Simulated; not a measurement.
**AlF₂HO + H₂: a complex and its separated parts**

Aim: how far the complex at one end of a reaction step lies below its separated, relaxed parts, level by level.

The runs use an electronic-structure code, Gaussian basis; PBE0-D4/def2-TZVP structures, single points in def2-TZVPP, no counterpoise correction.

Levels: SPW92, PBE-D4, BLYP-D4, r2SCAN-D4, B97M-V, PBE0-D4, B3LYP-D4, r2SCAN0-D4, BHLYP-D4, CAM-B3LYP-D4, wB97X-V, wB97M-V, B2PLYP, PBE-QIDH, RPA on PBE, Hartree-Fock, MP2, CCSD, CCSD(T).

Cores are frozen in the correlated methods. B3LYP uses VWN-RPA correlation. B2PLYP carries no dispersion term here.

20 further runs of the same task are left out: 20 set aside as unsound or not needed.

## (1) Starting geometry

The complex: 7 atoms, charge 0, spin multiplicity 1.

Atoms are counted from 1 here; the program's logs count them from 0.

Bond lengths: Al1–F3 1.638 Å, Al1–F4 1.643 Å, Al1–O6 1.681 Å, H2–H5 0.757 Å, O6–H7 0.955 Å. Angles: F3–Al1–F4 118.2°, F3–Al1–O6 119.0°, F4–Al1–O6 122.0°, Al1–O6–H7 123.7°.

As a file:

```xyz
7
charge 0, multiplicity 1
Al   -0.5616    0.2322   -0.1732
H     0.4678   -1.7089   -0.0458
F    -1.0458   -0.2077   -1.6749
F    -1.4706   -0.2502    1.1073
H     1.0476   -1.2243   -0.0093
O     0.6692    1.3657   -0.0141
H     0.8935    1.7932    0.8101
```

Its parts: AlF₂HO holds atoms 1, 3, 4, 6, 7; H₂ holds atoms 2, 5. Each part counts its atoms afresh in its own runs.

## (2) Relaxing AlF₂HO alone

File relax-a/in.yaml:

```yaml
crystal:
  periodic: [false, false, false]
  atoms:
    - {symbol: Al, position_ang: [-0.561607, 0.232181, -0.173225]}
    - {symbol: F, position_ang: [-1.045759, -0.207719, -1.674950]}
    - {symbol: F, position_ang: [-1.470594, -0.250228, 1.107311]}
    - {symbol: O, position_ang: [0.669245, 1.365710, -0.014143]}
    - {symbol: H, position_ang: [0.893461, 1.793233, 0.810055]}
basis:
  gaussian: {orbitals: def2-TZVP}
hamiltonian: {xc: pbe0, dispersion: d4}
relax: {f_tol: 0.005, max_steps: 200}
```

The command line of these runs was not kept.

After this run come: Relaxing H₂ alone; wB97M-V/def2-TZVPP; CCSD(T)/def2-TZVPP; Vibrations of AlF₂HO; Vibrations of H₂.

Q: Predict the outcome of this session. Wanted: complex less parts, CCSD(T)/def2-TZVPP; with zero-point energy; largest T1 diagnostic.

**Answer**, as computed:

| quantity | value |
| --- | --- |
| complex less parts, CCSD(T)/def2-TZVPP | -0.133 eV |
| with zero-point energy | -0.032 eV |
| largest T1 diagnostic | 0.013 |

In words: At CCSD(T) the complex lies 0.133 eV below its parts. Among the functionals B3LYP-D4 lands nearest to CCSD(T) (+0.007 eV) and SPW92 farthest (-0.196 eV). By rung, the mean size of the error is: LDA 0.196, GGA 0.037, meta-GGA 0.027, hybrid 0.032, range-separated hybrid 0.028, double hybrid 0.026 eV. PBE-D4 gives a relative energy 0.037 eV too low, inside chemical accuracy (1 kcal/mol, 0.043 eV). No counterpoise was applied, and triple zeta lacks some correlation, so the CCSD(T) reference has a basis error of its own, and close matches with it are partly luck.

Run times: 136 of the runs behind this (inputs of 2 to 7 atoms) took 0.15 to 96 s of wall time each (median 2.7 s), on 2 threads (processor not recorded). Among them: BLYP-D4/def2-TZVPP (7 runs, 2 to 7 atoms), 0.15 to 2.4 s each; B3LYP-D4/def2-TZVPP (7 runs, 2 to 7 atoms), 0.2 to 2.8 s each; r2SCAN-D4/def2-TZVPP (7 runs, 2 to 7 atoms), 0.35 to 3.8 s each; B97M-V/def2-TZVPP (7 runs, 2 to 7 atoms), 0.3 to 8 s each; wB97M-V/def2-TZVPP (7 runs, 2 to 7 atoms), 0.3 to 8 s each; PBE0-D4/def2-TZVP (2 runs, 7 atoms), 47 to 54 s each. The times give a sense of scale, and aren't a controlled comparison. The program was a development build.
